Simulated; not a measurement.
# CH5GeO2: rigid scan of one bond length

Aim: a rigid scan of one bond length, for CH5GeO2, run from a script. SMILES: C[O][GeH][OH].

Program: an electronic-structure code through its Python package. Level of theory: CAM-B3LYP/def2-SVP. These are calculated values, not measurements.

### Step 1. Starting point

Bond lengths: C1–O2 1.389 Å, O2–Ge3 1.780 Å, Ge3–O4 1.743 Å, C1–H5 1.162 Å, C1–H6 1.159 Å, C1–H7 1.088 Å, Ge3–H8 1.524 Å, O4–H9 1.044 Å. Angles: C1–O2–Ge3 106.5°, O2–C1–H5 106.8°, O2–C1–H6 110.6°, O2–C1–H7 116.3°, H5–C1–H6 102.6°, H5–C1–H7 108.0°, H6–C1–H7 111.4°, O2–Ge3–O4 111.7°, O2–Ge3–H8 110.6°, O4–Ge3–H8 112.3°, Ge3–O4–H9 104.9°.

Input file ch5geo2.xyz:

```xyz
9

C     0.49750    0.87210   -0.97680
O    -0.17020   -0.34480   -0.91390
Ge    0.22440   -1.05510    0.67010
O    -0.67480   -0.29920    1.95740
H     0.20410    1.36500   -1.98730
H     0.06630    1.61550   -0.19870
H     1.58370    0.82950   -0.92670
H     0.03470   -2.56700    0.64310
H    -1.67730   -0.46220    1.71570
```

### Step 2. The code

run_scan.py reads:

```python
# -*- coding: utf-8 -*-
"""Potential curve of CH5GeO2 along one bond."""

import logging
import sys

import dft as az
import matplotlib.pyplot as plt
import numpy as np

logging.basicConfig(stream=sys.stdout, format="%(levelname)s %(message)s")
logger = logging.getLogger("run")
logger.setLevel(logging.INFO)

ch5geo2 = az.Crystal.molecule_from_extxyz("ch5geo2.xyz")

symbols = [site.symbol for site in ch5geo2.cartesian_sites]
start = np.array([site.position_ang for site in ch5geo2.cartesian_sites])
axis = (start[3] - start[2]) / np.linalg.norm(start[3] - start[2])
moving = [3, 8]
lengths, energies = [1.534, 1.603, 1.673, 1.743, 1.812, 1.882, 1.952, 2.056], []
for length in lengths:
    xyz = start.copy()
    xyz[moving] += (length - np.linalg.norm(start[3] - start[2])) * axis
    point = az.Crystal.molecule()
    for symbol, place in zip(symbols, xyz):
        point = point.atom(symbol, place.tolist())
    base = (
        point.calculation()
        .basis(gaussian="def2-SVP")
        .functional("cam_b3lyp")
        .spin("collinear", total=1)
    )
    r = base.run().report
    energies.append(r["free_energy_ev"])
    logger.info(f"r = {length:6.3f} A  E = {energies[-1]:.5f} eV  <S^2> = {abs(r['mean_field']['state']['spin_squared']):.3f}")

# quartic fit about the minimum
fit = np.polynomial.Polynomial.fit(lengths, np.array(energies) - min(energies), 4).convert()
roots = [r.real for r in fit.deriv().roots() if abs(r.imag) < 1e-9 and fit.deriv(2)(r.real) > 0]
r_e = min(roots, key=lambda r: abs(r - lengths[int(np.argmin(energies))]))
logger.info(f"minimum of the fit at {r_e:.4f} A, force constant {fit.deriv(2)(r_e):.2f} eV/A^2")
plt.figure(figsize=(4.5, 3))
plt.plot(lengths, np.array(energies) - min(energies), "o-")
plt.xlabel("bond length (A)")
plt.ylabel("E - E(min) (eV)")
plt.tight_layout()
plt.savefig("scan.png", dpi=100)
```

### Step 3. Launch

The run is started by

```sh
python run_scan.py
```

Log:

```text
INFO r =  1.534 A  E = -61718.60444 eV  <S^2> = 0.752
INFO r =  1.603 A  E = -61719.30709 eV  <S^2> = 0.752
INFO r =  1.673 A  E = -61719.70831 eV  <S^2> = 0.752
INFO r =  1.743 A  E = -61719.88719 eV  <S^2> = 0.752
INFO r =  1.812 A  E = -61719.91062 eV  <S^2> = 0.752
INFO r =  1.882 A  E = -61719.82665 eV  <S^2> = 0.752
INFO r =  1.952 A  E = -61719.66857 eV  <S^2> = 0.752
INFO r =  2.056 A  E = -61719.34902 eV  <S^2> = 0.752
INFO minimum of the fit at 1.7884 A, force constant 24.79 eV/A^2
```

Run time: 41 s. Hardware: 1 thread of Intel Xeon Platinum 8488C (Sapphire Rapids), shared host; peak memory 0.44 GiB.

Lines on the test bed's own set-up are left out of the output.

A comment line of the script is reworded here; the code is as run.

### Step 4. The engine's runs

From the records of these 8 runs:

```tsv
run	distance (Å)	energy from run 5 (eV)	<S²>	SCF cycles	CPU time (s)
1	1.53	1.3062	0.75	21	5
2	1.60	0.6035	0.75	21	4.9
3	1.67	0.2023	0.75	21	4.9
4	1.74	0.0234	0.75	22	5
5	1.81	0.0000	0.75	21	4.9
6	1.88	0.0840	0.75	22	4.8
7	1.95	0.2421	0.75	22	4.9
8	2.06	0.5616	0.75	25	5.4
```

### Step 5. Results

| quantity | value |
| --- | --- |
| bond length at the fit's minimum | 1.7884 Å |
| runs compared | 8 |
| range of energy | 1.306 eV |
| lowest point, distance (Å) | 1.81 |

**Reading.** The lowest point, at 1.81, lies inside the range. The ends stand 1.31 and 0.562 eV above it. What to keep in mind:
- The rest of the molecule is held rigid at a force-field or estimated start geometry, and the basis set is modest; single-reference methods fail as a bond breaks.
- The species is open-shell (spin multiplicity 2).
